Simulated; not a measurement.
# SbC: the cost of one run

Method: DFT PBE, scalar-relativistic, plane waves, PAW.

**1. The starting structure**

The structure is hexagonal, space group P-6m2 (No. 187). Conventional cell: a = 3.048 Å, b = 3.048 Å, c = 4.844 Å, α = 90.00°, β = 90.00°, γ = 120.00°. Around Sb (site symmetry -6m2) lie 6 C at 2.99 Å and 6 Sb at 3.05 Å. Around C (site symmetry -6m2) lie 6 Sb at 2.99 Å and 6 C at 3.05 Å.

As a file:

```cif
data_structure
_symmetry_space_group_name_H-M 'P-6m2'
_symmetry_Int_Tables_number 187
_cell_length_a 3.0475
_cell_length_b 3.0475
_cell_length_c 4.8437
_cell_angle_alpha 90.000
_cell_angle_beta 90.000
_cell_angle_gamma 120.000
_cell_volume 38.96
loop_
_atom_site_label
_atom_site_type_symbol
_atom_site_symmetry_multiplicity
_atom_site_Wyckoff_symbol
_atom_site_fract_x
_atom_site_fract_y
_atom_site_fract_z
_atom_site_occupancy
Sb1 Sb 1 a 0.00000 0.00000 0.00000 1
C1 C 1 f 0.66667 0.33333 0.50000 1
```

Recipe of the guess: species swapped into a database cell of ReOs (P-6m2, No. 187), with C on the Re sites and Sb on the Os sites. Lengths come from tabulated atomic sizes and are only a guess.

**2. The guess as it stands, on a coarse mesh**

The input, input.yaml:

```yaml
crystal:
  lattice:
    - [3.04752482, 0.0, 0.0]
    - [-1.52376241, 2.63923391, 0.0]
    - [0.0, 0.0, 4.84365545]
  atoms:
    - { symbol: Sb, position: [0.0, 0.0, 0.0] }
    - { symbol: C, position: [0.66666667, 0.33333333, 0.5] }
basis:
  ecutwfc: 420
kpoints:
  mp_grid: { grid: [6, 6, 4] }
hamiltonian:
  xc: pbe
scf:
  occupations: { method: gaussian, width: 0.1 }
  lower_state_search: "off"
output:
  forces: true
  stress: true
  eigenvalues: true
```

The run is started by

```bash
> dft run input.yaml --threads 1 --pin off --max-ram 2560MiB --backend cpu --events-out ev --progress --plain --runs-dir out
```

**Question.** How long does this run take on 1 thread of Arm Neoverse N1, shared host, and how much memory does it need?

About 2.3 s, with a peak of 0.28 GiB.
